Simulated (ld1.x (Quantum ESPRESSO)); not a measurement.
# Sm: an input that ld1.x accepts and what odd changes do to it

Aim: generate and test a potential, then make single odd or senseless changes to its input and see how the program answers each.

Method: ld1.x (Quantum ESPRESSO) 7.5, LDA (PZ), non-relativistic.

15 further runs of the same task are left out: 13 that didn't finish, 2 set aside as unsound or not needed.

## Step 1: Starting point

Typed settings, in words:

- element: samarium (Sm, Z = 62)
- type: ultrasoft
- frozen core: [Kr] 4d10
- valence charge: 16
- reference configuration: 4f6 5s2 5p6 5d0 6s1.75 6p0.25
- partial waves: 5s (bound): rcut 2.00, rcutus 2.15 bohr; 6s (bound): rcut 2.00, rcutus 2.15 bohr; 5p (bound): rcut 3.35, rcutus 3.65 bohr; 6p (bound): rcut 3.35, rcutus 3.65 bohr; 5d (bound, empty): rcut 4.00, rcutus 4.35 bohr; 5d channel at 0.75 Ry: rcut 4.00, rcutus 4.35 bohr; 4f (bound): rcut 1.15, rcutus 1.40 bohr; 4f channel at 1.3 Ry: rcut 1.15, rcutus 1.40 bohr
- local potential: all-electron potential smoothed inside 2.90 bohr (lloc = -1)
- core correction: Bessel-smoothed model core, default radius (core density twice the valence density)
- augmentation charge: PSQ, radius 1.25 bohr

An earlier all-electron run gives the scale for the radii.

All-electron outer shells of the reference configuration (LDA (PZ), non-relativistic, ld1.x):

```tsv
shell	level (eV)	outermost node (bohr)	outermost maximum (bohr)
4p	-236.28	0.31	0.58
4d	-131.30	0.28	0.59
5s	-38.61	0.73	1.33
5p	-23.02	0.75	1.47
4f	-6.20	–	0.60
6s	-3.65	1.81	3.80
5d	-2.68	0.84	2.11
6p	-1.53	2.10	4.94
```

## Step 2: The input that generates

Sm.in

```
 &input
   title='Sm', zed=62., rel=0, dft='PZ', iswitch=3,
   config='[Xe] 4f6 5d0 6s1.75 6p0.25',
   nld=4, rlderiv=4.70, eminld=-5.0, emaxld=5.0, deld=0.02
 /
 &inputp
   pseudotype=3, tm=.true., lloc=-1, rcloc=2.90,
   nlcc=.true., new_core_ps=.true.,
   which_augfun='PSQ', rmatch_augfun=1.25,
   file_pseudopw='Sm.UPF', file_wfcaegen='ae.wfc', file_wfcncgen='nc.wfc', file_beta='beta', file_chi='chi', file_wfcusgen='us.wfc'
 /
8
5S  1  0   2.00   0.00  2.00  2.15  0.0
6S  2  0   1.75   0.00  2.00  2.15  0.0
5P  2  1   6.00   0.00  3.35  3.65  0.0
6P  3  1   0.25   0.00  3.35  3.65  0.0
5D  3  2   0.00   0.00  4.00  4.35  0.0
5D  3  2   0.00   0.75  4.00  4.35  0.0
4F  4  3   6.00   0.00  1.15  1.40  0.0
4F  4  3   0.00   1.30  1.15  1.40  0.0
 &test
   configts(1)='4f6 5s2 5p6 5d0 6s1.75 6p0.25'
 /
```

Run with:

```sh
$ ld1.x < Sm.in > Sm.out
```

What the program wrote to Sm.out (without the banner and most projector matrices):

```text
     Program LD1 v.7.5
     --------------------------- All-electron run ----------------------------

     Sm

     atomic number is 62.00
     dft =PZ   lsd =0 sic =0 latt =0  beta=0.20 tr2=1.0E-14
     Exchange-correlation= PZ
                           (   1   1   0   0   0   0   0)
     mesh =1259 r(mesh) =  99.27220 a.u. xmin = -7.00 dx = 0.01250
     1 Ry =  13.60569312 eV

     n l     nl                  e(Ry)          e(Ha)          e(eV)
     1 0     1S 1( 2.00)     -3234.3899     -1617.1950    -44006.1167
     2 0     2S 1( 2.00)      -511.0199      -255.5099     -6952.7798
     2 1     2P 1( 6.00)      -485.4818      -242.7409     -6605.3157
     3 0     3S 1( 2.00)      -111.4836       -55.7418     -1516.8122
     3 1     3P 1( 6.00)      -100.1899       -50.0950     -1363.1536
     4 0     4S 1( 2.00)       -21.7101       -10.8550      -295.3808
     4 1     4P 1( 6.00)       -17.3661        -8.6831      -236.2780
     3 2     3D 1(10.00)       -79.0788       -39.5394     -1075.9224
     5 0     5S 1( 2.00)        -2.8376        -1.4188       -38.6071
     5 1     5P 1( 6.00)        -1.6923        -0.8462       -23.0253
     4 2     4D 1(10.00)        -9.6506        -4.8253      -131.3038
     4 3     4F 1( 6.00)        -0.4560        -0.2280        -6.2045
     5 2     5D 1( 0.00)        -0.1972        -0.0986        -2.6827
     6 0     6S 1( 1.75)        -0.2685        -0.1343        -3.6534
     6 1     6P 1( 0.25)        -0.1122        -0.0561        -1.5259

     final scf error:  7.3E-15 reached in  36 iterations

     Etot =  -20062.431320 Ry,  -10031.215660 Ha, -272963.283839 eV

     Ekin =   20053.622883 Ry,   10026.811442 Ha,  272843.438956 eV
     Encl =  -47600.149216 Ry,  -23800.074608 Ha, -647633.022844 eV
     Eh   =    7924.507677 Ry,    3962.253838 Ha,  107818.419601 eV
     Exc  =    -440.412664 Ry,    -220.206332 Ha,   -5992.119553 eV

     normalization and overlap integrals

     s(1S/1S) =  1.000000  <r> =   0.0245  <r2> =    0.0008  r(max) =   0.0163
     s(2S/2S) =  1.000000  <r> =   0.1045  <r2> =    0.0128  r(max) =   0.0894
     s(2P/2P) =  1.000000  <r> =   0.0886  <r2> =    0.0095  r(max) =   0.0696
     s(3S/3S) =  1.000000  <r> =   0.2710  <r2> =    0.0837  r(max) =   0.2492
     s(3P/3P) =  1.000000  <r> =   0.2606  <r2> =    0.0785  r(max) =   0.2370
     s(4S/4S) =  1.000000  <r> =   0.6134  <r2> =    0.4245  r(max) =   0.5686
     s(4P/4P) =  1.000000  <r> =   0.6293  <r2> =    0.4502  r(max) =   0.5757
     s(3D/3D) =  1.000000  <r> =   0.2319  <r2> =    0.0632  r(max) =   0.1893
     s(5S/5S) =  1.000000  <r> =   1.4999  <r2> =    2.5337  r(max) =   1.3302
     s(5P/5P) =  1.000000  <r> =   1.7028  <r2> =    3.3008  r(max) =   1.4702
     s(4D/4D) =  1.000000  <r> =   0.6709  <r2> =    0.5223  r(max) =   0.5903
     s(4F/4F) =  1.000000  <r> =   0.9458  <r2> =    1.2065  r(max) =   0.5977
     s(5D/5D) =  1.000000  <r> =   3.0408  <r2> =   11.4302  r(max) =   2.1125
     s(6S/6S) =  1.000000  <r> =   4.4818  <r2> =   22.7890  r(max) =   3.8014
     s(6P/6P) =  1.000000  <r> =   5.9311  <r2> =   40.2398  r(max) =   4.9425

     ------------------------ End of All-electron run ------------------------

     --------------------- Generating US pseudopotential ---------------------

      Generating local potential from pseudized AE potential:
      Matching radius rcloc =   2.9000

      Local pseudo, rcloc= 2.924 Estimated cut-off energy=     2.88 Ry

      Computing core charge for nlcc:

       r > 0.93 : true rho core
      Core charge pseudized with two Bessel functions
      Integrated core pseudo-charge :  25.13
      Wfc-us  5S rcutus= 2.166  Estimated cut-off energy=    11.40 Ry
      Wfc-us  6S rcutus= 2.166  Estimated cut-off energy=    22.09 Ry
      Wfc-us  5P rcutus= 3.661  Estimated cut-off energy=     6.70 Ry
      Wfc-us  6P rcutus= 3.661  Estimated cut-off energy=    12.56 Ry
      Wfc-us  5D rcutus= 4.362  Estimated cut-off energy=     6.16 Ry
      Wfc-us  5D rcutus= 4.362  Estimated cut-off energy=     5.70 Ry
      Wfc-us  4F rcutus= 1.416  Estimated cut-off energy=    79.16 Ry
      Wfc-us  4F rcutus= 1.416  Estimated cut-off energy=   126.93 Ry

     Q pseudized with Bessel functions
     Expected ecutrho=     384.0103 due to l1=  3   l2=  3

     ------------------- End of pseudopotential generation -------------------

     [... the all-electron block is printed once more ...]


     Computing logarithmic derivative in   4.67222
     Computing logarithmic derivative in   4.67222
     Computing the partial wave expansion
     R is outside the sphere for l=    0 j= 0.00
     R is outside the sphere for l=    0 j= 0.00
     R is outside the sphere for l=    1 j= 0.00
     R is outside the sphere for l=    1 j= 0.00
     R is outside the sphere for l=    2 j= 0.00
     R is outside the sphere for l=    2 j= 0.00
     R is outside the sphere for l=    3 j= 0.00
     R is outside the sphere for l=    3 j= 0.00

     ---------------------- Testing the pseudopotential ----------------------

     Sm

     atomic number is 62.00   valence charge is 16.00
     dft =PZ   lsd =0 sic =0 latt =0  beta=0.20 tr2=1.0E-14
     mesh =1259 r(mesh) =  99.27220 xmin = -7.00 dx = 0.01250

     n l     nl             e AE (Ry)        e PS (Ry)    De AE-PS (Ry)
     4 3     4F   1( 6.00)       -0.45603       -0.45603       -0.00000
     1 0     5S   1( 2.00)       -2.83757       -2.83757       -0.00000
     2 1     5P   1( 6.00)       -1.69233       -1.69233       -0.00000
     3 2     5D   1( 0.00)       -0.19718       -0.19718       -0.00000
     2 0     6S   1( 1.75)       -0.26852       -0.26852       -0.00000
     3 1     6P   1( 0.25)       -0.11215       -0.11215        0.00000

     eps = 3.1E-16  iter =  6

     Etot =  -20062.431320 Ry,  -10031.215660 Ha, -272963.283839 eV
     Etotps =  -245.766292 Ry,    -122.883146 Ha,   -3343.820744 eV

     Ekin =      43.878670 Ry,      21.939335 Ha,     596.999723 eV
     Encl =    -312.551372 Ry,    -156.275686 Ha,   -4252.478052 eV
     Ehrt =     146.567464 Ry,      73.283732 Ha,    1994.151934 eV
     Ecxc =    -112.498139 Ry,     -56.249070 Ha,   -1530.615163 eV
     (Ecc =     -83.226642 Ry,     -41.613321 Ha,   -1132.356153 eV)
     Epseu=     -11.162914 Ry,      -5.581457 Ha,    -151.879187 eV

     ---------------------- End of pseudopotential test ----------------------
```

Run time: 3.2 s. Hardware: 1 thread, shared host. (Generation and the later configuration tests together.)

All-electron and pseudo partial waves u(r) = r·R(r), from the program's wave files:

```
r (bohr)    6p AE    6p PS
   0.217   0.0668   0.0447
   0.435  -0.1008   0.1691
   0.652  -0.0541   0.3423
   0.870   0.0779   0.5252
   1.088   0.1660   0.6742
   1.305   0.1904   0.7553
   1.522   0.1668   0.7521
   1.740   0.1139   0.6654
   1.957   0.0468   0.5147
   2.175  -0.0251   0.3277
   2.392  -0.0951   0.1379
   2.610  -0.1607  -0.0304
   2.827  -0.2194  -0.1608
   3.045  -0.2712  -0.2525
   3.262  -0.3156  -0.3123
   3.480  -0.3531  -0.3530
   3.697  -0.3837  -0.3837
   3.915  -0.4084  -0.4084
   4.132  -0.4272  -0.4272
   4.350  -0.4409  -0.4409
   4.567  -0.4499  -0.4499
   4.785  -0.4547  -0.4547
   5.002  -0.4559  -0.4559
   5.220  -0.4538  -0.4538
   5.437  -0.4490  -0.4490
   5.655  -0.4418  -0.4418
```

(Part 1 of 2 ends here.)
